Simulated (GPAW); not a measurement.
The system is WS.

```
W S
1.0
     3.44485    0.00000    0.00000
     0.00000    3.44485    0.00000
     0.00000    0.00000    3.44485
W S
1 1
Direct
  0.50000 0.50000 0.50000
  0.00000 0.00000 0.00000
```

The cell was built by a generator and needn't be a form met in nature.

Base run:

* Program: GPAW 26.7.0
* Functional: LDA
* Potentials or basis: PAW data sets generated in the run's folder for this functional
* Cutoff: 600 eV
* Basis: pw
* k mesh: 8 × 8 × 8
* Occupations: fermi-dirac, width 0.05 eV
* Spin: no spin polarisation

Its results: pressure -41.6 GPa.

Question: The run is repeated on the same cell with these changes: potentials or basis from PAW data sets generated in the run's folder for this functional to the program's PAW data sets (release 1.2.1) made for this functional, other valence; valence electrons from 20 to 12. What comes out?

Answer: Pressure -40.7 GPa.

Caveats: the pressure on the cell as given is tens of GPa.

Cost: of two timed runs behind this (LDA band structure; inputs of 2 atoms), the shorter needed 38 s of wall time and the longer 45 s, on one thread of Arm Neoverse V1. The hosts were shared with other jobs, which can slow a run.
